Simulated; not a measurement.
# Al5BAs6: one candidate of a structure search, part 3 of 3

The task: take a trial cell of Al5BAs6 to zero force and stress.

DFT PBE, scalar-relativistic, plane waves, PAW.

### 4 Final relaxation

The end of the coarse run is made exact in the group found at a tolerance of 0.06 Å and reduced to its primitive cell.

input.yaml reads:

```yaml
crystal:
  lattice:
    - [3.9446778813, 0.0, 0.0]
    - [0.0, 3.9446778813, 0.0]
    - [0.0, 0.0, 16.8366815706]
  atoms:
    - { symbol: Al, position: [0.0, 0.0, 0.8464974101] }
    - { symbol: Al, position: [0.0, 0.0, 0.1535025899] }
    - { symbol: Al, position: [0.5, 0.5, 0.3265891334] }
    - { symbol: Al, position: [0.0, 0.0, 0.5] }
    - { symbol: Al, position: [0.5, 0.5, 0.6734108666] }
    - { symbol: B, position: [0.5, 0.5, 0.0] }
    - { symbol: As, position: [0.5, 0.0, 0.9341275045] }
    - { symbol: As, position: [0.0, 0.5, 0.0658724955] }
    - { symbol: As, position: [0.5, 0.0, 0.2399625973] }
    - { symbol: As, position: [0.0, 0.5, 0.4132815731] }
    - { symbol: As, position: [0.5, 0.0, 0.5867184269] }
    - { symbol: As, position: [0.0, 0.5, 0.7600374027] }
basis:
  ecutwfc: 420
kpoints:
  mp_grid: { grid: [8, 8, 2] }
hamiltonian:
  xc: pbe
scf:
  occupations: { method: gaussian, width: 0.02 }
output:
  forces: true
  stress: true
  eigenvalues: true
relax:
  adjacent_minimum: "off"
  f_tol: 0.01
  max_steps: 80
  cell: { stress_tol: 0.05 }
```

Started as:

```bash
$ dft run input.yaml --threads 1 --pin off --max-ram 2560MiB --backend cpu --events-out ev --progress --plain --runs-dir out
```

The log of the run:

```text
Warning: RAYON_NUM_THREADS=1 ignored (pool sized by the plan → 1); use --threads N
Engine: dft, x86_64-unknown-linux-gnu
Pseudopotentials: kind: paw
Pseudopotential: Al, paw, valence charge 3, recommended cutoff 420 eV (normal), Al.paw
Pseudopotential: B, paw, valence charge 3, recommended cutoff 420 eV (normal), B.paw
Pseudopotential: As, paw, valence charge 15, recommended cutoff 420 eV (normal), As.paw
Functional definition: PBE
  parameter kappa = 0.804
  parameter beta = 0.06672455060314922
  exchange = pbe_x(kappa = kappa, mu = beta*pi^2/3)
  correlation = pbe_c(beta = beta)
Crystal: 12 atoms, lattice volume = 261.987 Å³
Basis set: ecut = 420 eV, 5137 PW (Γ), exchange–correlation on 54×54×240 points (8 copies of the dense FFT grid, shifted against one another)
Bands: 66, of which v1, the nominal top of the filled ones, is band 54 counted from 1 (53 counted from 0)
Symmetry: 8 space group operations
Space group: P-4m2 (ITA 115), of the structure as read, at distance tolerance 6.4e-5 Å
k-points: 30 of 128
Non-local potential: Al, projectors of the file, l = 0: 2, l = 1: 2, l = 2: 1
Non-local potential: B, projectors of the file, l = 0: 2, l = 1: 2, l = 2: 1
Non-local potential: As, projectors of the file, l = 0: 2, l = 1: 2, l = 2: 3, l = 3: 1
PAW form: soft (Blöchl's): semilocal exchange-correlation on the pseudo side does not see the compensation charge
PAW one-centre angular grid: Al, 110 points (default); XC on 64 Gauss nodes
PAW one-centre angular grid: B, 110 points (default); XC on 64 Gauss nodes
PAW one-centre angular grid: As, 590 points (default); XC on 64 Gauss nodes
Initial density: superposition of atomic densities (neutral atoms: chi_scale 0, normalization atom), corrected by the library's trained network
Initial wavefunctions: pseudopotential atomic-orbital guess
Functional: x = pbe(κ = 0.804, μ = 0.2195149727645171), c = pbe(β = 0.06672455060314922)
SCF iter   1: F=—  HF=-31983.887075 eV  |F-HF|=—  |Δ(HF+E_count)|=         —  Δρ=2.00e-3  dr2=7.53e-2  ethr=1.77e-3  ⟨swp⟩=6.7  Hψ=7749  notcnv=0  defer=13
preconditioner: auto → Resta (q_TF=auto, 2.354 Å⁻¹)  ε∞=4.6  [insulator: Δε(μ)=0.945 eV  Ē_g=8.414 eV  σ=0.020 eV  W_gap=1.00  n_scr=60 (ndim 8)  ℏωp=15.9 eV  f_vac=0.007  D(μ)=0.00/eV (n_scr^D=0)  ε∞_Penn≈4.6]
SCF iter   2: F=—  HF=-31983.874515 eV  |F-HF|=—  |Δ(HF+E_count)|=   1.26e-2  Δρ=1.00e-3  dr2=5.94e-3  ethr=6.97e-5  ⟨swp⟩=2.7  Hψ=2598  notcnv=0  defer=169
SCF iter   3: F=—  HF=-31983.873777 eV  |F-HF|=—  |Δ(HF+E_count)|=   7.37e-4  Δρ=4.65e-4  dr2=9.98e-4  ethr=5.50e-6  ⟨swp⟩=2.0  Hψ=2379  notcnv=0  defer=169
SCF iter   4: F=—  HF=-31983.873853 eV  |F-HF|=—  |Δ(HF+E_count)|=   7.51e-5  Δρ=1.56e-4  dr2=1.06e-4  ethr=9.24e-7  ⟨swp⟩=2.0  Hψ=2996  notcnv=0  defer=169
SCF iter   5: F=—  HF=-31983.873873 eV  |F-HF|=—  |Δ(HF+E_count)|=   2.06e-5  Δρ=6.46e-5  dr2=1.68e-5  ethr=9.79e-8  ⟨swp⟩=2.0  Hψ=3431  notcnv=0  defer=169
SCF iter   6: F=—  HF=-31983.873972 eV  |F-HF|=—  |Δ(HF+E_count)|=   9.93e-5  Δρ=2.10e-5  dr2=1.37e-6  ethr=1.55e-8  ⟨swp⟩=2.0  Hψ=2961  notcnv=0  defer=169
SCF iter   7: F=—  HF=-31983.873975 eV  |F-HF|=—  |Δ(HF+E_count)|=   2.03e-6  Δρ=4.91e-6  dr2=1.02e-7  ethr=1.27e-9  ⟨swp⟩=2.0  Hψ=3225  notcnv=0  defer=169
SCF iter   8: F=-31983.873975 eV  HF=-31983.873975 eV  |F-HF|=9.70e-9  |Δ(HF+E_count)|=   6.32e-8  Δρ=1.92e-6  dr2=1.46e-8  ethr=9.26e-11  ⟨swp⟩=10.4  Hψ=8061  notcnv=0
SCF 1 converged in 8 iterations: F = -31983.873975 eV  dr2 = 1.46e-8
relax step   1: F+E_penalty+E_count = -31983.87397456 eV  Δ(F+E_penalty+E_count) = +0.000e0 eV  max|allowed force component| = 4.239e-2 eV/Å  Δτ_max = 0.0000 Å  P = -0.018 GPa  Ω = 261.987 Å³  (8 SCF iters, dr2 threshold 1.00e-7 eV, accepted)
Crystal: 12 atoms, lattice volume = 261.929 Å³
Basis set: ecut = 420 eV, 5153 PW (Γ), exchange–correlation on 54×54×240 points (8 copies of the dense FFT grid, shifted against one another)
Initial density: handed on by an earlier stage of this run
Initial wavefunctions: those handed on with the density
iter 1 solved again at ethr=2.97e-6 eV; its pass at ethr=3.10e-3 eV (dr2=3.21e-3 eV) is discarded
SCF iter   1: F=—  HF=-31983.878084 eV  |F-HF|=—  |Δ(HF+E_count)|=         —  Δρ=1.26e-3  dr2=3.37e-3  ethr=2.97e-6  ⟨swp⟩=4.0  Hψ=9241  notcnv=0  defer=1
preconditioner: auto → Resta (q_TF=auto, 2.354 Å⁻¹)  ε∞=4.6  [insulator: Δε(μ)=0.957 eV  Ē_g=8.417 eV  σ=0.020 eV  W_gap=1.00  n_scr=60 (ndim 8)  ℏωp=15.9 eV  f_vac=0.005  D(μ)=0.00/eV (n_scr^D=0)  ε∞_Penn≈4.6]
SCF iter   2: F=—  HF=-31983.878155 eV  |F-HF|=—  |Δ(HF+E_count)|=   7.12e-5  Δρ=7.53e-4  dr2=1.23e-3  ethr=2.97e-6  ⟨swp⟩=1.0  Hψ=1980  notcnv=0
SCF iter   3: F=—  HF=-31983.878297 eV  |F-HF|=—  |Δ(HF+E_count)|=   1.42e-4  Δρ=1.16e-4  dr2=8.92e-5  ethr=1.14e-6  ⟨swp⟩=2.6  Hψ=3428  notcnv=0
SCF iter   4: F=—  HF=-31983.878375 eV  |F-HF|=—  |Δ(HF+E_count)|=   7.85e-5  Δρ=4.35e-5  dr2=3.38e-6  ethr=8.25e-8  ⟨swp⟩=2.0  Hψ=3599  notcnv=0
SCF iter   5: F=-31983.878379 eV  HF=-31983.878379 eV  |F-HF|=5.31e-7  |Δ(HF+E_count)|=   3.34e-6  Δρ=1.44e-5  dr2=4.68e-7  ethr=1.02e-9  ⟨swp⟩=7.5  Hψ=8985  notcnv=0
SCF 2 converged in 5 iterations: F = -31983.878379 eV  dr2 = 4.68e-7
relax step   2: F+E_penalty+E_count = -31983.87837924 eV  Δ(F+E_penalty+E_count) = -4.405e-3 eV  max|allowed force component| = 1.331e-1 eV/Å  Δτ_max = 0.0165 Å  P = -0.040 GPa  Ω = 261.929 Å³  energy of the carried Pulay correction = +1.240e-5 eV  (5 SCF iters, dr2 threshold 1.10e-6 eV, accepted)
Crystal: 12 atoms, lattice volume = 261.897 Å³
Basis set: ecut = 420 eV, 5169 PW (Γ), exchange–correlation on 54×54×240 points (8 copies of the dense FFT grid, shifted against one another)
iter 1 solved again at ethr=7.00e-7 eV; its pass at ethr=3.10e-3 eV (dr2=7.56e-4 eV) is discarded
SCF iter   1: F=—  HF=-31983.882728 eV  |F-HF|=—  |Δ(HF+E_count)|=         —  Δρ=6.95e-4  dr2=8.33e-4  ethr=7.00e-7  ⟨swp⟩=3.7  Hψ=8473  notcnv=0
preconditioner: auto → Resta (q_TF=auto, 2.354 Å⁻¹)  ε∞=4.6  [insulator: Δε(μ)=0.914 eV  Ē_g=8.419 eV  σ=0.020 eV  W_gap=1.00  n_scr=60 (ndim 8)  ℏωp=15.9 eV  f_vac=0.005  D(μ)=0.00/eV (n_scr^D=0)  ε∞_Penn≈4.6]
SCF iter   2: F=—  HF=-31983.882766 eV  |F-HF|=—  |Δ(HF+E_count)|=   3.81e-5  Δρ=3.99e-4  dr2=2.86e-4  ethr=7.00e-7  ⟨swp⟩=1.0  Hψ=1980  notcnv=0
SCF iter   3: F=—  HF=-31983.882783 eV  |F-HF|=—  |Δ(HF+E_count)|=   1.76e-5  Δρ=6.54e-5  dr2=3.12e-5  ethr=2.65e-7  ⟨swp⟩=2.3  Hψ=3206  notcnv=0
SCF iter   4: F=-31983.882781 eV  HF=-31983.882780 eV  |F-HF|=6.19e-7  |Δ(HF+E_count)|=   3.55e-6  Δρ=2.18e-5  dr2=8.42e-7  ethr=1.03e-9  ⟨swp⟩=5.8  Hψ=9326  notcnv=0
SCF 3 converged in 4 iterations: F = -31983.882781 eV  dr2 = 8.42e-7
relax step   3: F+E_penalty+E_count = -31983.88278054 eV  Δ(F+E_penalty+E_count) = -4.401e-3 eV  max|allowed force component| = 1.431e-2 eV/Å  Δτ_max = 0.0118 Å  P = -0.026 GPa  Ω = 261.897 Å³  energy of the carried Pulay correction = +1.927e-5 eV  (4 SCF iters, dr2 threshold 1.11e-6 eV, accepted)
Crystal: 12 atoms, lattice volume = 261.843 Å³
iter 1 solved again at ethr=2.71e-9 eV; its pass at ethr=3.10e-3 eV (dr2=2.93e-6 eV) is discarded
SCF iter   1: F=—  HF=-31983.882785 eV  |F-HF|=—  |Δ(HF+E_count)|=         —  Δρ=3.37e-5  dr2=3.18e-6  ethr=2.71e-9  ⟨swp⟩=2.9  Hψ=7681  notcnv=0
preconditioner: auto → Resta (q_TF=auto, 2.354 Å⁻¹)  ε∞=4.6  [insulator: Δε(μ)=0.913 eV  Ē_g=8.420 eV  σ=0.020 eV  W_gap=1.00  n_scr=60 (ndim 8)  ℏωp=15.9 eV  f_vac=0.005  D(μ)=0.00/eV (n_scr^D=0)  ε∞_Penn≈4.6]
SCF iter   2: F=—  HF=-31983.882823 eV  |F-HF|=—  |Δ(HF+E_count)|=   3.77e-5  Δρ=1.94e-5  dr2=1.01e-6  ethr=2.71e-9  ⟨swp⟩=2.0  Hψ=2514  notcnv=0
SCF iter   3: F=—  HF=-31983.882823 eV  |F-HF|=—  |Δ(HF+E_count)|=   3.47e-7  Δρ=5.85e-6  dr2=1.17e-7  ethr=9.39e-10  ⟨swp⟩=2.0  Hψ=3222  notcnv=0
SCF iter   4: F=-31983.882823 eV  HF=-31983.882823 eV  |F-HF|=1.62e-9  |Δ(HF+E_count)|=   2.69e-8  Δρ=1.51e-6  dr2=8.84e-9  ethr=1.18e-11  ⟨swp⟩=4.1  Hψ=8139  notcnv=0
SCF 4 converged in 4 iterations: F = -31983.882823 eV  dr2 = 8.84e-9
relax step   4: F+E_penalty+E_count = -31983.88282294 eV  Δ(F+E_penalty+E_count) = -4.239e-5 eV  max|allowed force component| = 6.204e-3 eV/Å  Δτ_max = 0.0007 Å  P = -0.014 GPa  Ω = 261.843 Å³  energy of the carried Pulay correction = +3.074e-5 eV  (4 SCF iters, dr2 threshold 1.28e-8 eV, accepted)
Initial wavefunctions: pseudopotential atomic-orbital guess (no wavefunctions were taken with the density)
iter 1 solved again at ethr=4.23e-8 eV; its pass at ethr=3.10e-3 eV (dr2=4.57e-5 eV) is discarded
SCF iter   1: F=—  HF=-31983.882762 eV  |F-HF|=—  |Δ(HF+E_count)|=         —  Δρ=1.17e-5  dr2=4.43e-8  ethr=4.23e-8  ⟨swp⟩=3.3  Hψ=12606  notcnv=0
SCF iter   2: F=—  HF=-31983.882852 eV  |F-HF|=—  |Δ(HF+E_count)|=   9.01e-5  Δρ=5.99e-6  dr2=1.04e-8  ethr=4.10e-11  ⟨swp⟩=2.8  Hψ=3784  notcnv=0
SCF iter   3: F=—  HF=-31983.882853 eV  |F-HF|=—  |Δ(HF+E_count)|=   7.81e-7  Δρ=2.66e-6  dr2=2.57e-9  ethr=9.67e-12  ⟨swp⟩=2.0  Hψ=2700  notcnv=0
SCF iter   4: F=—  HF=-31983.882853 eV  |F-HF|=—  |Δ(HF+E_count)|=   1.58e-7  Δρ=8.26e-7  dr2=3.72e-10  ethr=2.38e-12  ⟨swp⟩=2.0  Hψ=2700  notcnv=0
SCF iter   5: F=-31983.882853 eV  HF=-31983.882853 eV  |F-HF|=3.86e-10  |Δ(HF+E_count)|=   1.65e-8  Δρ=1.46e-7  dr2=4.03e-11  ethr=1.00e-12  ⟨swp⟩=4.5  Hψ=6271  notcnv=0
SCF 5 converged in 5 iterations: F = -31983.882853 eV  dr2 = 4.03e-11
relax step   5: F+E_penalty+E_count = -31983.88285335 eV  Δ(F+E_penalty+E_count) = -3.041e-5 eV  max|allowed force component| = 6.220e-3 eV/Å  Δτ_max = 0.0000 Å  P = -0.014 GPa  Ω = 261.843 Å³  stress off target by 1.93e-2 GPa  SCF on the basis re-selected at this cell (its energy is not comparable with the rows above)  (5 SCF iters)
basis re-selected at this cell: Δ(F+E_penalty+E_count) = -3.041e-5 eV, ΔP = +0.000 GPa vs the last step (what re-selecting the basis moved, of the pressure what is left beyond the Pulay correction that the steps carried, after the strain that the cell walked since its last selection, with what the two solves' SCF thresholds leave and, on support functions, any second-order correction that the steps lacked; it is no measure of the basis error at this ecutwfc). This SCF's stress stands 1.93e-2 GPa from its target on what of the cell is left free (relax.cell.stress_tol is 5.00e-2 GPa) and its largest allowed force component is 6.22e-3 eV/Å (relax.f_tol is 1.00e-2 eV/Å): within both
SCF converged after 5 iterations
Free energy (F): -31983.882853 eV
Harris-Foulkes:  -31983.882853 eV  (|F-HF|=3.86e-10)
Internal energy: -31983.882853 eV  (E = F + TS)
E sigma→0 (E₀):  -31983.882853 eV
Fermi energy:    7.161507 eV
--- Per-component energies (eV) ---
  E_band       = -1597.727070
  E_kinetic    = 776.005089
  E_local      = -12748.272771  (includes V_loc(G=0)·N_el)
  E_nonlocal   = -3957.607292
  E_hartree    = 6810.727944
  E_xc         = -703.089814
  E_vxc        = -654.746080  (∫ρ·V_xc dr)
  E_paw        = -13430.103255  (= ΣΔE_a)
  E_vpaw       = 1365.438182  (= ΣTr[D̂ρ^β])
  E_aug_tail   = 0.000035  (compensation charges beyond the density's cutoff)
  E_ewald      = -8731.542790
  E_smearing   = -0.000000  (= −TS)
  E_closure    = 0.000000  (closes the sum)
  Σ components = -31983.882853   (vs F -31983.882853, Δ=0.00e0)
--- Forces (eV/Å), atoms counted from 1 ---
  atom   1  Al     0.00000000     0.00000000    -0.00268360
  atom   2  Al     0.00000000     0.00000000     0.00268360
  atom   3  Al     0.00000000     0.00000000    -0.00009211
  atom   4  Al     0.00000000     0.00000000     0.00000000
  atom   5  Al     0.00000000     0.00000000     0.00009211
  atom   6  B      0.00000000     0.00000000    -0.00000000
  atom   7  As    -0.00000000     0.00000000     0.00621977
  atom   8  As    -0.00000000     0.00000000    -0.00621977
  atom   9  As    -0.00000000     0.00000000    -0.00006676
  atom  10  As    -0.00000000     0.00000000     0.00000219
  atom  11  As    -0.00000000     0.00000000    -0.00000219
  atom  12  As    -0.00000000     0.00000000     0.00006676
  max |Σ_I F_I| component: 7.80e-16 eV/Å
--- Stress (GPa, compression-positive) ---
       -0.019255       0.000000      -0.000000
        0.000000      -0.019255       0.000000
       -0.000000       0.000000      -0.002204
  P = ⅓ Tr σ = -0.0136 GPa (-0.136 kbar)
--- Band table (eV; the first three rows and the last of 30) ---
  k-point 0: bands = ["-28.2974", "-28.2972", "-28.2960", "-28.2960", "-28.2625", "-28.2601", "-28.2585", "-28.2585", "-28.2473", "-28.2470", "-27.8946", "-27.8946", "-27.8943", "-27.8943", "-27.8934", "-27.8934", "-27.8926", "-27.8926", "-27.8874", "-27.8874", "-27.8871", "-27.8869", "-27.8867", "-27.8866", "-27.8858", "-27.8856", "-27.8763", "-27.8761", "-27.8758", "-27.8757", "-5.7905", "-5.2111", "-5.0189", "-4.2770", "-4.0732", "-3.4144", "0.7590", "1.9079", "2.0549", "3.6875", "3.6875", "4.2392", "4.5183", "4.7407", "4.7407", "4.9857", "4.9857", "5.7002", "5.7002", "6.0136", "6.0136", "6.5362", "6.7047", "6.7047", "7.6180", "7.6812", "8.3599", "8.7321", "8.9566", "9.4440", "9.4987", "9.8059", "9.9980", "10.5047", "10.5467", "10.5467"]
  k-point 1: bands = ["-28.2974", "-28.2972", "-28.2960", "-28.2960", "-28.2625", "-28.2601", "-28.2585", "-28.2585", "-28.2473", "-28.2470", "-27.8946", "-27.8946", "-27.8943", "-27.8943", "-27.8934", "-27.8934", "-27.8926", "-27.8926", "-27.8874", "-27.8874", "-27.8871", "-27.8869", "-27.8867", "-27.8866", "-27.8858", "-27.8856", "-27.8763", "-27.8761", "-27.8758", "-27.8757", "-5.7857", "-5.2893", "-4.8042", "-4.5951", "-3.7727", "-3.5433", "1.0550", "1.1670", "3.0128", "3.2174", "3.6880", "3.6880", "4.6926", "4.6926", "5.1396", "5.1396", "5.4459", "5.4459", "5.4812", "5.8946", "6.2849", "6.2849", "6.5731", "6.5731", "7.6903", "7.7322", "8.3691", "8.8597", "9.3011", "9.3718", "9.4177", "9.6244", "10.1782", "10.2046", "10.6279", "10.6731"]
  k-point 2: bands = ["-28.2973", "-28.2970", "-28.2960", "-28.2960", "-28.2626", "-28.2604", "-28.2586", "-28.2584", "-28.2472", "-28.2469", "-27.8947", "-27.8946", "-27.8944", "-27.8943", "-27.8934", "-27.8934", "-27.8927", "-27.8927", "-27.8874", "-27.8873", "-27.8869", "-27.8867", "-27.8865", "-27.8864", "-27.8857", "-27.8856", "-27.8763", "-27.8761", "-27.8759", "-27.8758", "-5.6800", "-5.1099", "-4.9231", "-4.2105", "-4.0184", "-3.4100", "0.8218", "1.7346", "1.9222", "3.2053", "3.7770", "3.8197", "3.9785", "4.3126", "4.5242", "4.8322", "5.0701", "5.5464", "5.7038", "5.7468", "5.9434", "6.0445", "6.3260", "6.6627", "7.8387", "8.4318", "8.7516", "9.2549", "9.5018", "9.6781", "10.0656", "10.1544", "10.4534", "10.5293", "10.6393", "10.6570"]
  k-point 29: bands = ["-28.2990", "-28.2952", "-28.2952", "-28.2934", "-28.2622", "-28.2622", "-28.2610", "-28.2571", "-28.2453", "-28.2453", "-27.8954", "-27.8952", "-27.8950", "-27.8948", "-27.8940", "-27.8937", "-27.8928", "-27.8928", "-27.8864", "-27.8864", "-27.8847", "-27.8847", "-27.8840", "-27.8840", "-27.8839", "-27.8839", "-27.8769", "-27.8769", "-27.8767", "-27.8767", "-3.5318", "-3.5318", "-3.3482", "-3.3482", "-3.3361", "-3.3361", "-0.6335", "1.1764", "1.2537", "1.2768", "1.4121", "1.5798", "3.2156", "3.2494", "3.5084", "3.5084", "3.8348", "3.9170", "3.9476", "3.9503", "3.9503", "4.0714", "4.0714", "4.2078", "8.2858", "8.2858", "8.6329", "8.6329", "9.0652", "9.1626", "9.2141", "9.3258", "11.0567", "11.0567", "11.8089", "11.8089"]
--- Relaxed structure (4 steps of the walk, 4 accepted, 1 SCFs on fresh bases) ---
  F+E_penalty+E_count = -31983.88285335 eV   max|allowed force component| = 6.220e-3 eV/Å   (the final SCF, on the basis selected at the relaxed cell)
  cell:  # Å, volume = 261.8431 Å³
    - [3.9240974967607856, 0.0, -4.897594081309888e-34]
    - [0.0, 3.9240974967607856, 0.0]
    - [-2.0903920292192455e-33, 0.0, 17.004409447028117]
  atoms:
    - { symbol: Al, position: [3.315929614338819e-34, 0.0, 0.8463004403735078] }
    - { symbol: Al, position: [5.757104790539176e-34, 0.0, 0.15369955962649232] }
    - { symbol: Al, position: [0.5, 0.5, 0.32673943962912766] }
    - { symbol: Al, position: [-1.0354651372383181e-33, 0.0, 0.5] }
    - { symbol: Al, position: [0.5, 0.5, 0.6732605603708725] }
    - { symbol: B, position: [0.5, 0.5, 1.7172064347544978e-20] }
    - { symbol: As, position: [0.5, 0.0, 0.9338934755293818] }
    - { symbol: As, position: [1.3629894733785327e-34, 0.5, 0.06610652447061814] }
    - { symbol: As, position: [0.5, 0.0, 0.24013021987509117] }
    - { symbol: As, position: [-8.889946266662968e-34, 0.5, 0.4133669262965237] }
    - { symbol: As, position: [0.5, 0.0, 0.5866330737034763] }
    - { symbol: As, position: [1.6071069909985687e-34, 0.5, 0.7598697801249089] }
```

Wall time 3.7 min (1 thread of Intel Xeon Platinum 8488C (Sapphire Rapids), shared host); peak memory 0.73 GiB.

Relaxation path:

| step | E - E(step 1) (eV/cell) | largest force component (eV/Å) | pressure (GPa) | volume (Å³) |
| --- | --- | --- | --- | --- |
| 1 | 0.0000 | 0.0424 | -0.02 | 261.99 |
| 2 | -0.0044 | 0.1331 | -0.04 | 261.93 |
| 3 | -0.0088 | 0.0143 | -0.03 | 261.90 |
| 4 | -0.0088 | 0.0062 | -0.01 | 261.84 |
| 5 | -0.0089 | 0.0062 | -0.01 | 261.84 |

Step 1 is the start. Step 5 repeats the geometry before it on a plane-wave basis chosen anew for that cell, so its energy need not be comparable with the rows above.

|  | before | after | change |
| --- | --- | --- | --- |
| a (Å) | 3.945 | 3.924 | -0.5 % |
| b (Å) | 3.945 | 3.924 | -0.5 % |
| c (Å) | 16.837 | 17.004 | +1.0 % |
| volume (Å³/atom) | 21.83 | 21.82 | -0.1 % |
| shortest distance (Å) | 2.263 | 2.261 | -0.1 % |
| space group (0.01 Å) | P-4m2 | P-4m2 | same |

The run keeps the 8 symmetry operations of the start, so it could not have lowered the symmetry.

### 5 The same system, input altered

input.yaml reads:

```yaml
crystal:
  lattice:
    - [3.9240974968, 0.0, 0.0]
    - [0.0, 3.9240974968, 0.0]
    - [0.0, 0.0, 17.004409447]
  atoms:
    - { symbol: Al, position: [0.0, 0.0, 0.8463004404] }
    - { symbol: Al, position: [0.0, 0.0, 0.1536995596] }
    - { symbol: Al, position: [0.5, 0.5, 0.3267394396] }
    - { symbol: Al, position: [0.0, 0.0, 0.5] }
    - { symbol: Al, position: [0.5, 0.5, 0.6732605604] }
    - { symbol: B, position: [0.5, 0.5, 0.0] }
    - { symbol: As, position: [0.5, 0.0, 0.9338934755] }
    - { symbol: As, position: [0.0, 0.5, 0.0661065245] }
    - { symbol: As, position: [0.5, 0.0, 0.2401302199] }
    - { symbol: As, position: [0.0, 0.5, 0.4133669263] }
    - { symbol: As, position: [0.5, 0.0, 0.5866330737] }
    - { symbol: As, position: [0.0, 0.5, 0.7598697801] }
basis:
  ecutwfc: 420
kpoints:
  mp_grid: { grid: [8, 8, 2] }
hamiltonian:
  xc: pbe
scf:
  max_iter: 80
output:
  forces: true
  eigenvalues: true
  stress: true
```

Started as:

```bash
$ dft run input.yaml --threads 1 --pin off --max-ram 2560MiB --backend cpu --events-out ev --progress --plain --runs-dir out
```

The log of the run:

```text
Error: YAML parse error: `scf.occupations.method` is required: fixed only where the cell keeps a band gap throughout the run, explicit beside scf.occupations.values (under evaluate: without them), else a smearing such as fermi_dirac (scf.occupations.width is optional; its entry in the input reference gives the default)
```

It took 0.03 s on 1 thread of Intel Xeon Platinum 8488C (Sapphire Rapids), shared host; peak memory 0.031 GiB.

### 6 Reading the log

The run ended at the input check. The line that matters: «`scf.occupations.method` is required: fixed only where the cell keeps a band gap throughout the run, explicit beside scf.occupations.values (under evaluate: without them) ...»

The suspect setting: scf.occupations.method is missing; scf.occupations.width is missing. A required setting is missing, and the program won't guess it.

Remedy: set scf.occupations.method to gaussian and scf.occupations.width to 0.02.

### 7 Results

What follows sums up all 3 parts. Changes of volume or cell count from the first structure of part 1.

```
                              quantity                                                                       value
symmetry at the end (tolerance 0.02 Å)                                                 space group P-4m2 (No. 115)
                     conventional cell  a = 3.924 Å, b = 3.924 Å, c = 17.004 Å, α = 90.00°, β = 90.00°, γ = 90.00°
                                volume                                                               21.82 Å³/atom
              energy over the elements                                                               -0.30 eV/atom
                       gap on the mesh                                                                     0.91 eV
```

The space group P-4m2 (No. 115) is kept, and the volume per atom grows by 14.3 % from the first guess. It lies below the elements, which doesn't yet make it stable: competing phases were not computed in this session. No finished test with a distortion of lower symmetry is shown, so the end may be a saddle point.
